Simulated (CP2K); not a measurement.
# AM1 run of SnH2ClO2 (SMILES [OH][Sn]([OH])[Cl])

What is the energy change on altering one bond length of SnH2ClO2 at AM1? 

Program for the calculation: CP2K 2026.2.

4 further runs of the same task are left out: 2 that didn't finish, 2 set aside as unsound or not needed. Runs told in other sessions of the task aren't counted.

## Step 1: Starting point

SnH2ClO2: 6 atoms, total charge 0, spin state doublet. As SMILES, `[OH][Sn]([OH])[Cl]`. The coordinates come from a PBE0-D4/def2-TZVP relaxation. This is one conformer, not always the lowest.

Bond lengths: O1–Sn2 1.969 Å, Sn2–O3 1.960 Å, Sn2–Cl4 2.349 Å, O1–H5 0.962 Å, O3–H6 0.964 Å. Angles: O1–Sn2–O3 101.9°, O1–Sn2–Cl4 109.1°, O3–Sn2–Cl4 108.0°, Sn2–O1–H5 114.3°, Sn2–O3–H6 110.7°.

## Step 2: A single-point energy at AM1

The input, calc.inp:

```
&FORCE_EVAL
 METHOD QS
 &DFT
  MULTIPLICITY 2
  UKS T
  &QS
   METHOD AM1
   EPS_DEFAULT 1.0E-10
   &SE
    &COULOMB
     CUTOFF [angstrom] 50
     RC_RANGE [angstrom] 0
    &END COULOMB
    &EXCHANGE
     CUTOFF [angstrom] 50
     RC_RANGE [angstrom] 0
    &END EXCHANGE
   &END SE
  &END QS
  &POISSON
   PERIODIC NONE
   POISSON_SOLVER ANALYTIC
  &END POISSON
  &SCF
   SCF_GUESS ATOMIC
   EPS_SCF 1.0E-07
   MAX_SCF 150
   ADDED_MOS 8
   &DIAGONALIZATION
    ALGORITHM STANDARD
   &END DIAGONALIZATION
   &MIXING
    METHOD DIRECT_P_MIXING
    ALPHA 0.4
   &END MIXING
  &END SCF
  &PRINT
   &MOMENTS
    PERIODIC F
    REFERENCE COM
    MAX_MOMENT 1
   &END MOMENTS
   &MO ON
    ENERGIES T
    OCCUPATION_NUMBERS T
    NDIGITS 6
    &EACH
     QS_SCF 0
    &END EACH
    ADD_LAST NUMERIC
   &END MO
   &HIRSHFELD OFF
   &END HIRSHFELD
  &END PRINT
 &END DFT
 &SUBSYS
  &CELL
   ABC 10.7 11.5 10.7
   PERIODIC NONE
  &END CELL
  &COORD
   O     -0.447400     1.400500    -0.158300
   Sn     0.371800    -0.318200    -0.659700
   O      1.256500    -0.847900     1.007700
   Cl    -1.328200    -1.877100    -1.106600
   H     -1.182700     1.666400    -0.718500
   H      1.372100    -0.087800     1.589200
  &END COORD
  &TOPOLOGY
   &CENTER_COORDINATES
   &END CENTER_COORDINATES
  &END TOPOLOGY
 &END SUBSYS
&END FORCE_EVAL

&GLOBAL
 PROJECT calc
 RUN_TYPE ENERGY
 PRINT_LEVEL MEDIUM
&END GLOBAL
```

Run with:

```sh
OMP_NUM_THREADS=1 cp2k.psmp -i calc.inp -o calc.out
```

Log:

```text
CP2K| version string:                                       CP2K version 2026.2
[...]
 GLOBAL| Method name                                                        CP2K
[...]
 GLOBAL| Run type                                                         ENERGY
[...]
 *** WARNING in qs_environment.F:2191 :: More ADDED_MOs requested for beta ***
 *** spin than available.                                                  ***
 *** WARNING in qs_environment.F:2210 :: More added MOs requested than     ***
 *** available. The full set of unoccupied MOs will be used. Use           ***
 *** 'ADDED_MOS -1' to always use all available MOs and to get rid of this ***
[...]
                             - Atoms:                                          6
[...]
                             - Spherical basis functions:                     18
[...]
 Number of electrons:                                                         13
[...]
     1 P_Mix/Diag. 0.40E+00    0.0     0.46062799       -37.3852426544 -3.74E+01
[...]
    24 DIIS/Diag.  0.45E-07    0.0     0.00000008       -41.3983274701 -2.34E-13
  *** SCF run converged in    24 steps ***
  Core-core repulsion energy [eV]:                           1239.89422463310257
  Core Hamiltonian energy [eV]:                             -1904.56071599454276
  Two-electron integral energy [eV]:                         -923.67857689126322
  Electronic energy [eV]:                                   -2366.40000444017460
  Total energy [eV]:                                        -1126.50577980707203
  Atomic reference energy [eV]:                              1121.95125007999877
  Heat of formation [kcal/mol]:                              -105.02995894448381
[...]
 SE_DIPOLE| Moment [Debye]         -1.89197840      -2.43632360       2.19794238
 SE_DIPOLE| Derivative [a.u.]       0.00000000       0.00000000       0.00000000
 ENERGY| Total FORCE_EVAL ( QS ) energy [hartree]            -41.398327470054497
[...]
```

It took 0.3 s on 1 thread of Arm Neoverse V1, shared host; peak memory 0.12 GiB.

## Step 3: The distorted shape at the same level

The input, gas.inp:

```
&GLOBAL
    PROJECT_NAME gas
    RUN_TYPE ENERGY
    PRINT_LEVEL MEDIUM
&END GLOBAL

&FORCE_EVAL
    METHOD Quickstep
    &DFT
        MULTIPLICITY 2
        UNRESTRICTED_KOHN_SHAM T
        ! Quickstep
        &QS
            METHOD AM1
            EPS_DEFAULT 1.0E-10
            &SE
                &COULOMB
                    CUTOFF [angstrom] 50
                    RC_RANGE [angstrom] 0
                &END COULOMB
                &EXCHANGE
                    CUTOFF [angstrom] 50
                    RC_RANGE [angstrom] 0
                &END EXCHANGE
            &END SE
        &END QS
        &POISSON
            PERIODIC NONE
            POISSON_SOLVER ANALYTIC
        &END POISSON
        ! SCF settings
        &SCF
            SCF_GUESS ATOMIC
            EPS_SCF 1.0E-07
            MAX_SCF 150
            ADDED_MOS 8
            &DIAGONALIZATION
                ALGORITHM STANDARD
            &END DIAGONALIZATION
            &MIXING
                METHOD DIRECT_P_MIXING
                ALPHA 0.4
            &END MIXING
        &END SCF
        &PRINT
            &MOMENTS
                PERIODIC F
                REFERENCE COM
                MAX_MOMENT 1
            &END MOMENTS
            &MO ON
                ENERGIES T
                OCCUPATION_NUMBERS T
                NDIGITS 6
                &EACH
                    QS_SCF 0
                &END EACH
                ADD_LAST NUMERIC
            &END MO
            &HIRSHFELD OFF
            &END HIRSHFELD
        &END PRINT
    &END DFT
    ! structure
    &SUBSYS
        &CELL
            ABC 10.8 11.5 10.9
            PERIODIC NONE
        &END CELL
        &COORD
            O     -0.580124     1.479967    -0.408447
            Sn     0.239076    -0.238733    -0.909847
            O      1.256500    -0.847900     1.007700
            Cl    -1.460924    -1.797633    -1.356747
            H     -1.315424     1.745867    -0.968647
            H      1.372100    -0.087800     1.589200
        &END COORD
        &TOPOLOGY
            &CENTER_COORDINATES
            &END CENTER_COORDINATES
        &END TOPOLOGY
    &END SUBSYS
&END FORCE_EVAL
```

Run with:

```sh
OMP_NUM_THREADS=1 cp2k.psmp -i gas.inp -o gas.out
```

Log:

```text
CP2K| version string:                                       CP2K version 2026.2
[...]
 GLOBAL| Method name                                                        CP2K
[...]
 GLOBAL| Run type                                                         ENERGY
[...]
 *** WARNING in qs_environment.F:2191 :: More ADDED_MOs requested for beta ***
 *** spin than available.                                                  ***
 *** WARNING in qs_environment.F:2210 :: More added MOs requested than     ***
 *** available. The full set of unoccupied MOs will be used. Use           ***
 *** 'ADDED_MOS -1' to always use all available MOs and to get rid of this ***
[...]
                             - Atoms:                                          6
[...]
                             - Spherical basis functions:                     18
[...]
 Number of electrons:                                                         13
[...]
     1 P_Mix/Diag. 0.40E+00    0.0     0.47198151       -37.4600661660 -3.75E+01
[...]
    35 DIIS/Diag.  0.70E-07    0.0     0.00000007       -41.3889883383 -7.11E-14
  *** SCF run converged in    35 steps ***
  Core-core repulsion energy [eV]:                           1195.97584944439927
  Core Hamiltonian energy [eV]:                             -1898.24463643564241
  Two-electron integral energy [eV]:                         -847.96572423322925
  Electronic energy [eV]:                                   -2322.22749855225720
  Total energy [eV]:                                        -1126.25164910785793
  Atomic reference energy [eV]:                              1121.95125007999877
  Heat of formation [kcal/mol]:                               -99.16956533538428
[...]
 SE_DIPOLE| Moment [Debye]         -1.31538609      -2.56872347       2.82281177
 SE_DIPOLE| Derivative [a.u.]       0.00000000       0.00000000       0.00000000
 ENERGY| Total FORCE_EVAL ( QS ) energy [hartree]            -41.388988338294283
[...]
```

Run time: 0.34 s. Hardware: 1 thread of Arm Neoverse V1, shared host; peak memory 0.12 GiB.

## Step 4: What came out

At AM1:

| quantity | value |
| --- | --- |
| first shape: total energy | -41.39833 Eh |
| first shape: dipole moment | 3.79 D |
| first shape: HOMO energy (highest over α and β) | -10.00 eV |
| first shape: LUMO energy (lowest over α and β) | -2.40 eV |
| first shape: heat of formation | -105.0 kcal/mol |
| distorted shape: total energy | -41.38899 Eh |
| distorted shape: dipole moment | 4.04 D |
| distorted shape: HOMO energy (highest over α and β) | -10.32 eV |
| distorted shape: LUMO energy (lowest over α and β) | -2.82 eV |
| distorted shape: heat of formation | -99.2 kcal/mol |
| energy change with the Sn2–O3 bond stretched from 1.960 to 2.255 Å | 0.254 eV |

What this shows: With the Sn2–O3 bond stretched from 1.960 to 2.255 Å the energy rises by 0.25 eV (5.9 kcal/mol). The first shape isn't relaxed at this level, so the change isn't measured from a minimum.
